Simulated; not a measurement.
# ClF2H3W: molecular dynamics

The plan is to follow the molecule's vibrations and see whether its bonds hold. The start is relaxed first. Runs: 100 steps of 0.25 fs under a Langevin thermostat at 1000 K; 100 steps of 1 fs under a Langevin thermostat at 1000 K; 40 steps of 4 fs at constant energy, with velocities drawn for 1000 K.

Method: RKS B3LYP-D4/def2-SVP.

## 1. The starting structure

Bond lengths: W1–H2 1.720 Å, W1–F3 1.850 Å, W1–F4 1.850 Å, W1–H5 1.720 Å, W1–H6 1.720 Å, W1–Cl7 2.390 Å. Angles (14 of 15 angles, heavy atoms first): F3–W1–F4 90.0°, F3–W1–Cl7 90.0°, F4–W1–Cl7 90.0°, H2–W1–F3 90.0°, H2–W1–F4 90.0°, H2–W1–Cl7 180.0°, F3–W1–H5 180.0°, F3–W1–H6 90.0°, F4–W1–H5 90.0°, F4–W1–H6 180.0°, H5–W1–Cl7 90.0°, H6–W1–Cl7 90.0°, H2–W1–H5 90.0°, H2–W1–H6 90.0°.

Structure file:

```xyz
7

W     0.0000    0.0000    0.0000
H     0.0000    0.0000    1.7200
F     1.8500    0.0000    0.0000
F     0.0000    1.8500    0.0000
H    -1.7200    0.0000    0.0000
H     0.0000   -1.7200    0.0000
Cl    0.0000    0.0000   -2.3900
```

## 2. Relaxing the start

The input, input.yaml:

```yaml
crystal:
  periodic: [false, false, false]
  atoms:
    - { symbol: W, position_ang: [0.0, 0.0, 0.0] }
    - { symbol: H, position_ang: [0.0, 0.0, 1.72] }
    - { symbol: F, position_ang: [1.85, 0.0, 0.0] }
    - { symbol: F, position_ang: [0.0, 1.85, 0.0] }
    - { symbol: H, position_ang: [-1.72, 0.0, 0.0] }
    - { symbol: H, position_ang: [0.0, -1.72, 0.0] }
    - { symbol: Cl, position_ang: [0.0, 0.0, -2.39] }
basis:
  gaussian: { orbitals: def2-SVP }
hamiltonian:
  xc: b3lyp
  dispersion: d4
relax:
  f_tol: 0.02
  max_steps: 40
output:
  orbitals: {}
```

Launch:

```sh
dft run input.yaml --threads 1 --pin off --max-ram 2048MiB --backend cpu --events-out ev --progress --plain --runs-dir out
```

Standard output, cut to the lines that bear on the results:

```text
Warning: RAYON_NUM_THREADS=1 ignored (pool sized by the plan → 1); use --threads N
[...]
Functional definition: B3LYP
[...]
967 factors; integrals over basis functions are off by at most 2.2e-4 eV
[...]
mean field -19823.29566899 eV, -728.4926791230 hartree, gradient 2.3e-5 eV, S^2 0.000000; 0 other end points of the search recorded, 0 dependent functions left out
[...]
reference -19823.29597374 eV, -728.4926903223 hartree; 26, 26 occupied and 67, 67 virtual orbitals, 967 factors
relax step   1: F+E_penalty+E_count = -19823.55585226 eV  Δ(F+E_penalty+E_count) = +0.000e0 eV  max|allowed force component| = 3.424e0 eV/Å  Δτ_max = 0.0000 Å  (33 SCF iters, accepted)
[...]
relax step   3: F+E_penalty+E_count = -19825.40937082 eV  Δ(F+E_penalty+E_count) = -7.347e-1 eV  max|allowed force component| = 3.209e0 eV/Å  Δτ_max = 0.1924 Å  (41 SCF iters, accepted)
[...]
relax step   5: F+E_penalty+E_count = -19826.12988891 eV  Δ(F+E_penalty+E_count) = -1.803e-1 eV  max|allowed force component| = 4.845e-1 eV/Å  Δτ_max = 0.1136 Å  (39 SCF iters, accepted)
[...]
relax step   7: F+E_penalty+E_count = -19826.14441087 eV  Δ(F+E_penalty+E_count) = -3.740e-3 eV  max|allowed force component| = 1.306e-1 eV/Å  Δτ_max = 0.0152 Å  (37 SCF iters, accepted)
[...]
relax step   8: F+E_penalty+E_count = -19826.14383600 eV  Δ(F+E_penalty+E_count) = +5.749e-4 eV  max|allowed force component| = 2.194e-1 eV/Å  Δτ_max = 0.0088 Å  (36 SCF iters, rejected (line search))
[...]
relax step   9: F+E_penalty+E_count = -19826.14507699 eV  Δ(F+E_penalty+E_count) = -6.661e-4 eV  max|allowed force component| = 7.039e-3 eV/Å  Δτ_max = 0.0036 Å  (36 SCF iters, accepted)
967 factors; integrals over basis functions are off by at most 5.9e-4 eV
[...]
mean field -19825.89440663 eV, -728.5881809696 hartree, gradient 1.5e-5 eV, S^2 0.000000; 1 other end points of the search recorded, 0 dependent functions left out
[...]
reference -19825.89469573 eV, -728.5881915940 hartree; 26, 26 occupied and 67, 67 virtual orbitals, 967 factors
Total energy: -19826.14536610 eV, -728.5974035600 hartree
Atom 0 at     0.272003     0.272003    -0.262554 Å, force     0.001414     0.001414    -0.007039 eV/Å
Atom 1 at    -0.155988    -0.155988     1.294455 Å, force     0.000084     0.000084     0.000357 eV/Å
Atom 2 at     1.991959    -0.252796     0.281588 Å, force     0.001272    -0.000593     0.001329 eV/Å
Atom 3 at    -0.252796     1.991959     0.281588 Å, force    -0.000593     0.001272     0.001329 eV/Å
Atom 4 at    -1.329038    -0.088944     0.067485 Å, force    -0.001438    -0.001369     0.001096 eV/Å
Atom 5 at    -0.088944    -1.329038     0.067485 Å, force    -0.001369    -0.001438     0.001096 eV/Å
Atom 6 at    -0.307196    -0.307196    -2.400046 Å, force     0.000631     0.000631     0.001831 eV/Å
Dipole moment:     0.097528     0.097528    -0.190313 e Å
```

Wall time 50 s (1 thread of Arm Neoverse V2, shared host); peak memory 0.2 GiB.

The steps of the relaxation:

| step | energy from step 1 (eV) | largest force component (eV/Å) |
| --- | --- | --- |
| 1 | 0.0000 | 3.4244 |
| 2 | -1.1189 | 1.1828 |
| 3 | -1.8535 | 3.2095 |
| 4 | -2.3937 | 1.4397 |
| 5 | -2.5740 | 0.4845 |
| 6 | -2.5848 | 0.2586 |
| 7 | -2.5886 | 0.1306 |
| 8x | -2.5880 | 0.2194 |
| 9 | -2.5892 | 0.0070 |

Step 1 is the start. 1 step was tried and not accepted (marked x).

After: Bond lengths: W1–H2 1.671 Å, W1–F3 1.879 Å, W1–F4 1.879 Å, W1–H5 1.674 Å, W1–H6 1.674 Å, W1–Cl7 2.289 Å. Angles (14 of 15 angles, heavy atoms first): F3–W1–F4 115.3°, F3–W1–Cl7 115.6°, F4–W1–Cl7 115.6°, H2–W1–F3 83.9°, H2–W1–F4 83.9°, H2–W1–Cl7 137.8°, F3–W1–H5 139.3°, F3–W1–H6 82.7°, F4–W1–H5 82.7°, F4–W1–H6 139.3°, H5–W1–Cl7 83.5°, H6–W1–Cl7 83.5°, H2–W1–H5 61.1°, H2–W1–H6 61.1°.

## 3. Run 1

100 steps of 0.25 fs under a Langevin thermostat at 1000 K, from the relaxed start.

The input, input.yaml:

```yaml
crystal:
  periodic: [false, false, false]
  atoms:
    - { symbol: W, position_ang: [0.272003, 0.272003, -0.262554] }
    - { symbol: H, position_ang: [-0.155988, -0.155988, 1.294455] }
    - { symbol: F, position_ang: [1.991959, -0.252796, 0.281588] }
    - { symbol: F, position_ang: [-0.252796, 1.991959, 0.281588] }
    - { symbol: H, position_ang: [-1.329038, -0.088944, 0.067485] }
    - { symbol: H, position_ang: [-0.088944, -1.329038, 0.067485] }
    - { symbol: Cl, position_ang: [-0.307196, -0.307196, -2.400046] }
basis:
  gaussian: { orbitals: def2-SVP }
hamiltonian:
  xc: b3lyp
  dispersion: d4
md:
  timestep: 0.25
  n_steps: 100
  ensemble: nvt_langevin
  temperature: 1000.0
  initial_velocities: maxwell_boltzmann
  seed: 280586
  friction: 0.001
```

Launch:

```sh
dft run input.yaml --threads 1 --pin off --max-ram 2048MiB --backend cpu --events-out ev --progress --plain --runs-dir out
```

Standard output, cut to the lines that bear on the results:

```text
Warning: RAYON_NUM_THREADS=1 ignored (pool sized by the plan → 1); use --threads N
[...]
[... 1 set-up line as earlier in the session ...]
[...]
965 factors; integrals over basis functions are off by at most 5.5e-4 eV
[...]
mean field -19825.89440947 eV, -728.5881810743 hartree, gradient 2.7e-5 eV, S^2 0.000000; 0 other end points of the search recorded, 0 dependent functions left out
[...]
reference -19825.89469847 eV, -728.5881916946 hartree; 26, 26 occupied and 67, 67 virtual orbitals, 965 factors
md step     0: t =     0.00 fs  T =   857.1 K  F+E_penalty+E_count = -19826.14507986 eV  E_kin = 0.775560 eV  (31 SCF iters)
[...]
md step    12: t =     3.00 fs  T =   718.8 K  F+E_penalty+E_count = -19825.99892111 eV  E_kin = 0.650393 eV  (36 SCF iters, 7 dispersion substeps)
[...]
md step    24: t =     6.00 fs  T =   573.6 K  F+E_penalty+E_count = -19825.81144518 eV  E_kin = 0.518986 eV  (35 SCF iters, 7 dispersion substeps)
[...]
md step    36: t =     9.00 fs  T =   432.6 K  F+E_penalty+E_count = -19825.67927280 eV  E_kin = 0.391400 eV  (32 SCF iters, 7 dispersion substeps)
[...]
md step    48: t =    12.00 fs  T =   447.6 K  F+E_penalty+E_count = -19825.68584101 eV  E_kin = 0.405000 eV  (38 SCF iters, 7 dispersion substeps)
md step    49: t =    12.25 fs  T =   453.7 K  F+E_penalty+E_count = -19825.69506660 eV  E_kin = 0.410542 eV  (38 SCF iters, 7 dispersion substeps)
```

## 4. The log goes on: dynamics from the start

The log, continued, cut to the lines that bear on the results:

```text
md step    50: t =    12.50 fs  T =   467.9 K  F+E_penalty+E_count = -19825.70568587 eV  E_kin = 0.423388 eV  (38 SCF iters, 7 dispersion substeps)
[...]
md step    62: t =    15.50 fs  T =   618.8 K  F+E_penalty+E_count = -19825.84181872 eV  E_kin = 0.559904 eV  (36 SCF iters, 7 dispersion substeps)
[...]
md step    74: t =    18.50 fs  T =   657.5 K  F+E_penalty+E_count = -19825.84443102 eV  E_kin = 0.594897 eV  (35 SCF iters, 7 dispersion substeps)
[...]
md step    86: t =    21.50 fs  T =   542.8 K  F+E_penalty+E_count = -19825.77885604 eV  E_kin = 0.491127 eV  (36 SCF iters, 7 dispersion substeps)
[...]
md step    98: t =    24.50 fs  T =   531.6 K  F+E_penalty+E_count = -19825.79728260 eV  E_kin = 0.480966 eV  (35 SCF iters, 7 dispersion substeps)
[...]
md step    99: t =    24.75 fs  T =   541.5 K  F+E_penalty+E_count = -19825.79901705 eV  E_kin = 0.489917 eV  (35 SCF iters, 7 dispersion substeps)
[...]
md step   100: t =    25.00 fs  T =   544.6 K  F+E_penalty+E_count = -19825.80105554 eV  E_kin = 0.492727 eV  (32 SCF iters, 7 dispersion substeps)
Total energy: -19825.80134570 eV, -728.5847610436 hartree
Atom 0 at     0.251495     0.255115    -0.283629 Å, force     0.129011     0.590930     1.847444 eV/Å
Atom 1 at    -0.141351    -0.272716     1.325618 Å, force    -0.425393    -0.083078    -0.928220 eV/Å
Atom 2 at     1.949936    -0.144987     0.419836 Å, force     0.046354    -0.162567    -0.154993 eV/Å
Atom 3 at    -0.409440     1.910384     0.400254 Å, force     0.158118    -0.686217    -0.390207 eV/Å
Atom 4 at    -1.308764    -0.314092    -0.334173 Å, force    -0.455621     0.224786     0.871897 eV/Å
Atom 5 at    -0.134618    -1.392414    -0.213494 Å, force     0.553389     0.224158     0.360877 eV/Å
Atom 6 at    -0.166059    -0.181702    -2.413718 Å, force    -0.005859    -0.108012    -1.606798 eV/Å
Dipole moment:     0.099473     0.057070    -0.356646 e Å
```

Run time: 8.6 min. Hardware: 1 thread of Arm Neoverse V2, shared host; peak memory 0.19 GiB.

## 5. The trajectory

One step in 8; energies are changes from step 0:

```csv
time (fs),T (K),potential energy change (meV/atom)
0.0,857,0.0
2.0,757,10.7
4.0,659,30.9
6.0,574,47.7
8.0,468,61.4
10.0,409,69.3
12.0,448,65.6
14.0,542,52.3
16.0,648,41.5
18.0,671,41.2
20.0,602,50.0
22.0,529,52.2
24.0,531,50.1
25.0,545,49.1
```

time (fs), T (K) and a bar:
```
      0.0        857 ##############################
      1.0        841 #############################
      2.2        751 #######################
      3.2        696 ###################
      4.2        645 ################
      5.5        589 ############
      6.5        539 #########
      7.5        504 ######
      8.8        429 #
      9.8        416 
     10.8        413 
     12.0        448 ##
     13.0        485 #####
     14.2        557 ##########
     15.2        610 #############
     16.2        653 ################
     17.5        678 ##################
     18.5        657 #################
     19.5        602 #############
     20.8        550 #########
     21.8        543 #########
     22.8        530 ########
     24.0        531 ########
     25.0        545 #########
```

## 6. Positions and forces

Positions (Å) and forces (eV/Å):

```xyz
7
time_fs=3.0 T=719 dE=0.1462
W     0.270    0.271   -0.267    0.273    0.381   -0.219
H    -0.276   -0.298    1.164    0.247    0.166    0.813
F     1.983   -0.242    0.297    0.197    0.061   -0.025
F    -0.262    1.974    0.287   -0.306    0.309    0.299
H    -1.338   -0.128    0.107    0.227   -0.023   -0.444
H     0.060   -1.325    0.014   -0.578   -0.815    0.104
Cl   -0.289   -0.294   -2.387   -0.059   -0.078   -0.529
7
time_fs=6.2 T=547 dE=0.3468
W     0.266    0.271   -0.272    0.262   -0.853    0.738
H    -0.381   -0.430    1.093    0.629    0.531    0.609
F     1.973   -0.229    0.314    0.452    0.131   -0.030
F    -0.275    1.955    0.297   -0.534    0.573    0.464
H    -1.326   -0.175    0.105    0.082   -0.064   -0.624
H     0.177   -1.391   -0.037   -0.778   -0.198   -0.024
Cl   -0.268   -0.279   -2.376   -0.113   -0.120   -1.133
7
time_fs=9.5 T=418 dE=0.4772
W     0.263    0.270   -0.276    0.261   -2.184    1.673
H    -0.425   -0.505    1.086    0.879    0.824    0.110
F     1.964   -0.216    0.330    0.572    0.162   -0.011
F    -0.292    1.939    0.311   -0.606    0.647    0.475
H    -1.303   -0.228    0.040   -0.209   -0.085   -0.512
H     0.229   -1.478   -0.098   -0.746    0.759   -0.060
Cl   -0.248   -0.262   -2.366   -0.150   -0.122   -1.675
7
time_fs=12.5 T=468 dE=0.4394
W     0.260    0.268   -0.279    0.187   -2.491    1.746
H    -0.390   -0.511    1.085    0.693    0.731    0.091
F     1.958   -0.204    0.347    0.539    0.172   -0.008
F    -0.310    1.928    0.325   -0.601    0.586    0.458
H    -1.306   -0.285   -0.061   -0.076    0.069   -0.295
H     0.225   -1.508   -0.162   -0.599    1.036    0.061
Cl   -0.230   -0.248   -2.362   -0.143   -0.102   -2.052
7
time_fs=15.5 T=619 dE=0.3033
W     0.257    0.265   -0.281    0.287   -1.571    0.954
H    -0.299   -0.464    1.087    0.083    0.236    0.527
F     1.953   -0.190    0.364    0.415    0.126   -0.029
F    -0.332    1.921    0.342   -0.552    0.395    0.416
H    -1.321   -0.339   -0.184    0.224    0.300    0.131
H     0.169   -1.464   -0.219   -0.355    0.604    0.268
Cl   -0.213   -0.232   -2.365   -0.101   -0.090   -2.267
7
time_fs=18.8 T=635 dE=0.3083
W     0.254    0.261   -0.283    0.579    0.579    0.265
H    -0.198   -0.385    1.142   -0.494   -0.244    0.630
F     1.951   -0.173    0.383    0.262   -0.009   -0.081
F    -0.358    1.917    0.361   -0.442    0.060    0.276
H    -1.325   -0.375   -0.304    0.253    0.460    0.679
H     0.065   -1.367   -0.255   -0.115   -0.730    0.518
Cl   -0.196   -0.215   -2.376   -0.042   -0.116   -2.287
7
time_fs=22.0 T=529 dE=0.3651
W     0.253    0.258   -0.284    0.605    1.446    0.827
H    -0.142   -0.317    1.242   -0.595   -0.236   -0.157
F     1.950   -0.157    0.403    0.166   -0.131   -0.120
F    -0.385    1.914    0.381   -0.180   -0.349   -0.034
H    -1.311   -0.363   -0.361   -0.161    0.406    0.959
H    -0.050   -1.336   -0.253    0.159   -1.014    0.570
Cl   -0.179   -0.197   -2.393    0.006   -0.121   -2.045
7
time_fs=25.0 T=545 dE=0.3440
W     0.252    0.255   -0.284    0.129    0.591    1.847
H    -0.141   -0.273    1.326   -0.425   -0.083   -0.928
F     1.950   -0.145    0.420    0.046   -0.163   -0.155
F    -0.409    1.910    0.400    0.158   -0.686   -0.390
H    -1.309   -0.314   -0.334   -0.456    0.225    0.872
H    -0.135   -1.392   -0.213    0.553    0.224    0.361
Cl   -0.166   -0.182   -2.414   -0.006   -0.108   -1.607
```

On run 1: Against a set 1000 K the second half averages 579 K with a spread of 61 K; 49 meV/atom has gone into potential energy, and a thermostat that acts over some 1000 fs has not made it up in 25 fs. The bonds all hold.

## 7. Run 2

100 steps of 1 fs under a Langevin thermostat at 1000 K, starting from the last frame of an earlier run, with new velocities.

The input, input.yaml:

```yaml
crystal:
  periodic: [false, false, false]
  atoms:
    - { symbol: W, position_ang: [0.251495, 0.255115, -0.283629] }
    - { symbol: H, position_ang: [-0.141351, -0.272716, 1.325618] }
    - { symbol: F, position_ang: [1.949936, -0.144987, 0.419836] }
    - { symbol: F, position_ang: [-0.40944, 1.910384, 0.400254] }
    - { symbol: H, position_ang: [-1.308764, -0.314092, -0.334173] }
    - { symbol: H, position_ang: [-0.134618, -1.392414, -0.213494] }
    - { symbol: Cl, position_ang: [-0.166059, -0.181702, -2.413718] }
basis:
  gaussian: { orbitals: def2-SVP }
hamiltonian:
  xc: b3lyp
  dispersion: d4
md:
  timestep: 1.0
  n_steps: 100
  ensemble: nvt_langevin
  temperature: 1000.0
  initial_velocities: maxwell_boltzmann
  seed: 887121
  friction: 0.01
```

Launch:

```sh
dft run input.yaml --threads 1 --pin off --max-ram 2048MiB --backend cpu --events-out ev --progress --plain --runs-dir out
```

Standard output, cut to the lines that bear on the results:

```text
Warning: RAYON_NUM_THREADS=1 ignored (pool sized by the plan → 1); use --threads N
[...]
[... 1 set-up line as earlier in the session ...]
[...]
966 factors; integrals over basis functions are off by at most 2.4e-4 eV
[...]
mean field -19825.54974486 eV, -728.5755148833 hartree, gradient 3.9e-5 eV, S^2 0.000000; 0 other end points of the search recorded, 0 dependent functions left out
[...]
reference -19825.55003495 eV, -728.5755255439 hartree; 26, 26 occupied and 67, 67 virtual orbitals, 966 factors
md step     0: t =     0.00 fs  T =   857.1 K  F+E_penalty+E_count = -19825.80104478 eV  E_kin = 0.775560 eV  (31 SCF iters)
[...]
md step    12: t =    12.00 fs  T =   950.0 K  F+E_penalty+E_count = -19825.90673572 eV  E_kin = 0.859595 eV  (33 SCF iters, 25 dispersion substeps)
[...]
md step    24: t =    24.00 fs  T =   480.0 K  F+E_penalty+E_count = -19825.64774831 eV  E_kin = 0.434285 eV  (35 SCF iters, 25 dispersion substeps)
[...]
md step    36: t =    36.00 fs  T =   527.3 K  F+E_penalty+E_count = -19825.72933546 eV  E_kin = 0.477091 eV  (35 SCF iters, 25 dispersion substeps)
[...]
md step    48: t =    48.00 fs  T =   780.4 K  F+E_penalty+E_count = -19825.81288981 eV  E_kin = 0.706131 eV  (33 SCF iters, 25 dispersion substeps)
md step    49: t =    49.00 fs  T =   814.6 K  F+E_penalty+E_count = -19825.83768934 eV  E_kin = 0.737023 eV  (34 SCF iters, 25 dispersion substeps)
```

## 8. More of the same log: dynamics from the last frame of an earlier run

The log, continued, cut to the lines that bear on the results:

```text
md step    50: t =    50.00 fs  T =   797.9 K  F+E_penalty+E_count = -19825.82706767 eV  E_kin = 0.721914 eV  (34 SCF iters, 25 dispersion substeps)
[...]
md step    62: t =    62.00 fs  T =   603.7 K  F+E_penalty+E_count = -19825.70452039 eV  E_kin = 0.546225 eV  (35 SCF iters, 25 dispersion substeps)
[...]
md step    74: t =    74.00 fs  T =   458.0 K  F+E_penalty+E_count = -19825.58973166 eV  E_kin = 0.414368 eV  (31 SCF iters, 25 dispersion substeps)
[...]
md step    86: t =    86.00 fs  T =   876.3 K  F+E_penalty+E_count = -19825.77522985 eV  E_kin = 0.792927 eV  (34 SCF iters, 25 dispersion substeps)
[...]
md step    98: t =    98.00 fs  T =   824.9 K  F+E_penalty+E_count = -19825.88430248 eV  E_kin = 0.746409 eV  (34 SCF iters, 25 dispersion substeps)
[...]
md step    99: t =    99.00 fs  T =   785.7 K  F+E_penalty+E_count = -19825.89861754 eV  E_kin = 0.710941 eV  (34 SCF iters, 25 dispersion substeps)
[...]
md step   100: t =   100.00 fs  T =   870.5 K  F+E_penalty+E_count = -19825.89094666 eV  E_kin = 0.787603 eV  (31 SCF iters, 25 dispersion substeps)
Total energy: -19825.89123942 eV, -728.5880645769 hartree
Atom 0 at     0.092180     0.303716    -0.291711 Å, force    -1.115158     1.642806    -0.005824 eV/Å
Atom 1 at    -0.975148    -0.144367     0.926450 Å, force     0.116190    -0.075511    -0.078361 eV/Å
Atom 2 at     1.866993     0.211777     0.212006 Å, force     0.943199    -0.283713     0.478316 eV/Å
Atom 3 at    -0.602201     1.930438     0.339518 Å, force    -0.061511     0.259283    -0.077116 eV/Å
Atom 4 at    -1.357650    -0.556909    -0.626083 Å, force     0.531552    -0.325758     0.012680 eV/Å
Atom 5 at     0.240568    -1.216990     0.218866 Å, force    -0.185444    -1.233659     0.597578 eV/Å
Atom 6 at     0.362752    -0.155269    -2.477217 Å, force    -0.228828     0.016552    -0.927273 eV/Å
Dipole moment:     0.002462     0.066892    -0.089751 e Å
```

Run time: 8.7 min. Hardware: 1 thread of Arm Neoverse V2, shared host; peak memory 0.19 GiB.

## 9. What the atoms did

The trajectory, every 6 steps (energies from step 0):

```csv
time (fs),T (K),potential energy change (meV/atom)
0.0,857,0.0
6.0,461,42.8
12.0,950,-15.1
18.0,499,23.8
24.0,480,21.9
30.0,634,5.3
36.0,527,10.2
42.0,518,24.6
48.0,780,-1.7
54.0,581,20.8
60.0,546,18.6
66.0,827,-14.1
72.0,385,30.2
78.0,536,11.3
84.0,773,-0.1
90.0,653,29.1
96.0,729,1.3
100.0,870,-12.8
```

time (fs), T (K) and a bar:
```
      0.0        857 #########################
      4.0        392 ###
      9.0        643 ###############
     13.0        964 ##############################
     17.0        510 ########
     22.0        374 ##
     26.0        612 #############
     30.0        634 ##############
     35.0        626 ##############
     39.0        339 
     43.0        462 ######
     48.0        780 #####################
     52.0        642 ###############
     57.0        553 ##########
     61.0        574 ###########
     65.0        731 ###################
     70.0        570 ###########
     74.0        458 ######
     78.0        536 #########
     83.0        742 ###################
     87.0        927 ############################
     91.0        656 ###############
     96.0        729 ###################
    100.0        870 #########################
```

(Part 1 of 2 ends here.)
